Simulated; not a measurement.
# CdPd2: a trial structure relaxed, part 2 of 2

Aim: relax CdPd2 from this start, AlB2 type (P6/mmm, No. 191), and see where it ends.

DFT PBE, scalar-relativistic, plane waves, PAW. Earlier steps stand in the parts before.

**4. A loose first relaxation**

Input file input.yaml:

```yaml
crystal:
  lattice:
    - [4.5890741382, 0.0, 0.0]
    - [-2.2945370691, 3.9742547835, 0.0]
    - [0.0, 0.0, 2.8045894603]
  atoms:
    - { symbol: Cd, position: [0.0, 0.0, 0.0] }
    - { symbol: Pd, position: [0.3333333333, 0.6666666667, 0.5] }
    - { symbol: Pd, position: [0.6666666667, 0.3333333333, 0.5] }
basis:
  ecutwfc: 420
kpoints:
  mp_grid: { grid: [6, 6, 6] }
hamiltonian:
  xc: pbe
scf:
  occupations: { method: gaussian, width: 0.1 }
  lower_state_search: "off"
output:
  forces: true
  stress: true
  eigenvalues: true
relax:
  adjacent_minimum: "off"
  f_tol: 0.04
  max_steps: 70
  cell: { stress_tol: 0.4 }
```

Launch:

```console
$ dft run input.yaml --threads 1 --pin off --max-ram 2560MiB --backend cpu --events-out ev --progress --plain --runs-dir out
```

The program printed, shortened:

```text
Warning: RAYON_NUM_THREADS=1 ignored (pool sized by the plan → 1); use --threads N
[...]
Pseudopotentials: kind: paw
Pseudopotential: Cd, paw, valence charge 20, recommended cutoff 420 eV (normal), Cd.paw
Pseudopotential: Pd, paw, valence charge 18, recommended cutoff 420 eV (normal), Pd.paw
Functional definition: PBE
[...]
Crystal: 3 atoms, lattice volume = 51.151 Å³
Basis set: ecut = 420 eV, 975 PW (Γ), exchange–correlation on 64×64×40 points (8 copies of the dense FFT grid, shifted against one another)
Bands: 34, of which v1, the nominal top of the filled ones, is band 28 counted from 1 (27 counted from 0)
Symmetry: 24 space group operations
Space group: P6/mmm (ITA 191), of the structure as read, at distance tolerance 3.7e-5 Å
k-points: 28 of 216
[...]
SCF iter   1: F=—  HF=-22200.810584 eV  |F-HF|=—  |Δ(HF+E_count)|=         —  Δρ=5.63e-3  dr2=8.84e-3  ethr=1.77e-3  ⟨swp⟩=5.9  Hψ=3664  notcnv=0  defer=3
[...]
  atom   1  Cd    -0.00000000     0.00000000     0.00000000
  atom   2  Pd     0.00000000    -0.00000000    -0.00000000
  atom   3  Pd     0.00000000     0.00000000     0.00000000
[...]
--- Stress (GPa, compression-positive) ---
        0.069901      -0.000000      -0.000000
       -0.000000       0.069901      -0.000000
       -0.000000      -0.000000      -0.012842
  P = ⅓ Tr σ = 0.0423 GPa (0.423 kbar)
--- Band table (eV; the first three rows and the last of 28) ---
[...]
--- Relaxed structure (3 steps of the walk, 3 accepted, 1 SCFs on fresh bases) ---
  F+E_penalty+E_count = -22200.81642560 eV   max|allowed force component| = 1.110e-16 eV/Å   (the final SCF, on the basis selected at the relaxed cell)
  cell:  # Å, volume = 51.3205 Å³
    - [4.565533199624864, 0.0, 0.0]
    - [-2.282766599812432, 3.953867732696383, 0.0]
    - [0.0, 0.0, 2.843001176178925]
  atoms:
    - { symbol: Cd, position: [5.547720042341915e-35, 3.6345114668583105e-35, 0.0] }
    - { symbol: Pd, position: [0.33333333333333326, 0.6666666666666665, 0.5] }
    - { symbol: Pd, position: [0.6666666666666665, 0.33333333333333326, 0.5] }
```

It took 11 s on 1 thread of Arm Neoverse V1, shared host; peak memory 0.34 GiB.

The steps of the relaxation:

```
step  E - E(step 1) (eV/cell)  largest force component (eV/Å)  pressure (GPa)  volume (Å³)
   1                   0.0000                          0.0000            0.22        51.15
   2                  -0.0056                          0.0000           -0.17        51.43
   3                  -0.0059                          0.0000            0.04        51.32
   4                  -0.0060                          0.0000            0.04        51.32
```

Step 1 is the start. Step 4 repeats the geometry before it on a plane-wave basis chosen anew for that cell, so its energy need not be comparable with the rows above.

|  | before | after | change |
| --- | --- | --- | --- |
| a (Å) | 4.589 | 4.566 | -0.5 % |
| b (Å) | 4.589 | 4.566 | -0.5 % |
| c (Å) | 2.805 | 2.843 | +1.4 % |
| volume (Å³/atom) | 17.05 | 17.11 | +0.3 % |
| shortest distance (Å) | 2.650 | 2.636 | -0.5 % |
| space group (0.01 Å) | P6/mmm | P6/mmm | same |

The run keeps the 24 symmetry operations of the start, so it could not have lowered the symmetry.

**5. Full relaxation**

Input file input.yaml:

```yaml
crystal:
  lattice:
    - [4.5655331996, 0.0, 0.0]
    - [-2.2827665998, 3.9538677327, 0.0]
    - [0.0, 0.0, 2.8430011762]
  atoms:
    - { symbol: Cd, position: [0.0, 0.0, 0.0] }
    - { symbol: Pd, position: [0.3333333333, 0.6666666667, 0.5] }
    - { symbol: Pd, position: [0.6666666667, 0.3333333333, 0.5] }
basis:
  ecutwfc: 420
kpoints:
  mp_grid: { grid: [12, 12, 16] }
hamiltonian:
  xc: pbe
scf:
  occupations: { method: gaussian, width: 0.1 }
output:
  forces: true
  stress: true
  eigenvalues: true
relax:
  adjacent_minimum: "off"
  f_tol: 0.01
  max_steps: 80
  cell: { stress_tol: 0.05 }
```

Launch:

```console
$ dft run input.yaml --threads 1 --pin off --max-ram 2560MiB --backend cpu --events-out ev --progress --plain --runs-dir out
```

The program printed, shortened:

```text
Warning: RAYON_NUM_THREADS=1 ignored (pool sized by the plan → 1); use --threads N
[...]
[... 4 set-up lines as earlier in the session ...]
[...]
Crystal: 3 atoms, lattice volume = 51.320 Å³
Basis set: ecut = 420 eV, 975 PW (Γ), exchange–correlation on 64×64×40 points (8 copies of the dense FFT grid, shifted against one another)
Bands: 34, of which v1, the nominal top of the filled ones, is band 28 counted from 1 (27 counted from 0)
[... 2 set-up lines as earlier in the session ...]
k-points: 171 of 2304
[...]
SCF iter   1: F=—  HF=-22200.782697 eV  |F-HF|=—  |Δ(HF+E_count)|=         —  Δρ=5.09e-3  dr2=6.88e-3  ethr=1.77e-3  ⟨swp⟩=5.8  Hψ=22343  notcnv=0  defer=13
[...]
--- Stress (GPa, compression-positive) ---
        0.019202       0.000000      -0.000000
        0.000000       0.019202       0.000000
       -0.000000       0.000000      -0.003403
  P = ⅓ Tr σ = 0.0117 GPa (0.117 kbar)
--- Band table (eV; the first three rows and the last of 171) ---
[...]
--- Relaxed structure (3 steps of the walk, 3 accepted, 1 SCFs on fresh bases) ---
  F+E_penalty+E_count = -22200.78358149 eV   max|allowed force component| = 2.961e-16 eV/Å   (the final SCF, on the basis selected at the relaxed cell)
  cell:  # Å, volume = 51.4405 Å³
    - [4.560296248261211, 1.640503560360621e-32, -1.8928887234930245e-33]
    - [-2.2801481241306054, 3.949332399777076, 2.5576466890760717e-19]
    - [-1.5716265423312096e-33, 1.8390581164951992e-19, 2.8562011336179824]
  atoms:
    - { symbol: Cd, position: [-1.6877645416156885e-35, -5.953447448464203e-35, -1.1591269220898192e-69] }
    - { symbol: Pd, position: [0.33333333333333337, 0.6666666666666667, 0.5000000000000001] }
    - { symbol: Pd, position: [0.6666666666666667, 0.33333333333333337, 0.5000000000000001] }
```

Run time: 61 s. Hardware: 1 thread of Arm Neoverse V1, shared host; peak memory 0.49 GiB.

Step by step:

```csv
step,E - E(step 1) (eV/cell),largest force component (eV/Å),pressure (GPa),volume (Å³)
1,0.0000,0.0000,0.20,51.32
2,-0.0004,0.0000,-0.22,51.54
3,-0.0005,0.0000,0.01,51.44
4,-0.0005,0.0000,0.01,51.44
```

Step 1 is the start. Step 4 repeats the geometry before it on a plane-wave basis chosen anew for that cell, so its energy need not be comparable with the rows above.

|  | before | after | change |
| --- | --- | --- | --- |
| a (Å) | 4.566 | 4.560 | -0.1 % |
| b (Å) | 4.566 | 4.560 | -0.1 % |
| c (Å) | 2.843 | 2.856 | +0.5 % |
| volume (Å³/atom) | 17.11 | 17.15 | +0.2 % |
| shortest distance (Å) | 2.636 | 2.633 | -0.1 % |
| space group (0.01 Å) | P6/mmm | P6/mmm | same |

The run keeps the 24 symmetry operations of the start, so it could not have lowered the symmetry.

**6. Results**

What follows sums up all 2 parts. Changes of volume or cell count from the first structure of part 1.

Formation energies count from the elements, computed with the same settings in runs not shown here.

| quantity | value |
| --- | --- |
| cell | a = 4.560 Å, b = 4.560 Å, c = 2.856 Å, α = 90.00°, β = 90.00°, γ = 120.00° |
| space group | P6/mmm (No. 191) |
| volume | 17.15 Å³/atom |
| gap on the mesh | none (metal) |
| formation energy from the elements | -0.208 eV/atom |

The space group stayed P6/mmm, and from the first guess the volume went from 16.36 to 17.15 Å³/atom. With -0.21 eV/atom it lies under the elements, which doesn't yet make it stable against other compounds of them.
